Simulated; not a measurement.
# SrC2: the cost of one run

Method: DFT PBE, scalar-relativistic, plane waves, PAW.

## Step 1: The structure to begin with

Symmetry: I4/m, No. 87, tetragonal system. The conventional cell has a = 5.255 Å, b = 5.255 Å, c = 7.676 Å, α = 90.00°, β = 90.00°, γ = 90.00°. Sr (site symmetry -4) is surrounded by 4 C at 2.21 Å. Around C (site symmetry m) lie 1 C at 2.19 Å and 2 Sr at 2.21 Å.

As a file:

```cif
data_structure
_symmetry_space_group_name_H-M 'P 1'
_symmetry_Int_Tables_number 1
_cell_length_a 5.3419
_cell_length_b 5.3419
_cell_length_c 5.3419
_cell_angle_alpha 121.079
_cell_angle_beta 121.079
_cell_angle_gamma 88.141
_cell_volume 105.97
loop_
_atom_site_label
_atom_site_type_symbol
_atom_site_fract_x
_atom_site_fract_y
_atom_site_fract_z
_atom_site_occupancy
Sr1 Sr 0.25000 0.75000 0.50000 1
Sr2 Sr 0.75000 0.25000 0.50000 1
C1 C 0.16667 0.62500 0.79167 1
C2 C 0.37500 0.16667 0.54167 1
C3 C 0.62500 0.83333 0.45833 1
C4 C 0.83333 0.37500 0.20833 1
```

## Step 2: Coarse relaxation

input.yaml reads:

```yaml
crystal:
  lattice:
    - [-2.6272644746, 2.6272644746, 3.8380889016]
    - [2.6272644746, -2.6272644746, 3.8380889016]
    - [2.6272644746, 2.6272644746, -3.8380889016]
  atoms:
    - { symbol: Sr, position: [0.25, 0.75, 0.5] }
    - { symbol: Sr, position: [0.75, 0.25, 0.5] }
    - { symbol: C, position: [0.1666666667, 0.625, 0.7916666667] }
    - { symbol: C, position: [0.375, 0.1666666667, 0.5416666667] }
    - { symbol: C, position: [0.625, 0.8333333333, 0.4583333333] }
    - { symbol: C, position: [0.8333333333, 0.375, 0.2083333333] }
basis:
  ecutwfc: 420
kpoints:
  mp_grid: { grid: [6, 6, 6] }
hamiltonian:
  xc: pbe
scf:
  occupations: { method: gaussian, width: 0.1 }
  lower_state_search: "off"
output:
  forces: true
  stress: true
  eigenvalues: true
relax:
  adjacent_minimum: "off"
  f_tol: 0.04
  max_steps: 70
  cell: { stress_tol: 0.4 }
```

Command:

```sh
$ dft run input.yaml --threads 1 --pin off --max-ram 2560MiB --backend cpu --events-out ev --progress --plain --runs-dir out
```

What time and memory should one allow on 1 thread of Intel Xeon 6975P-C (Granite Rapids), shared host?

About 87 s, with a peak of 0.41 GiB.
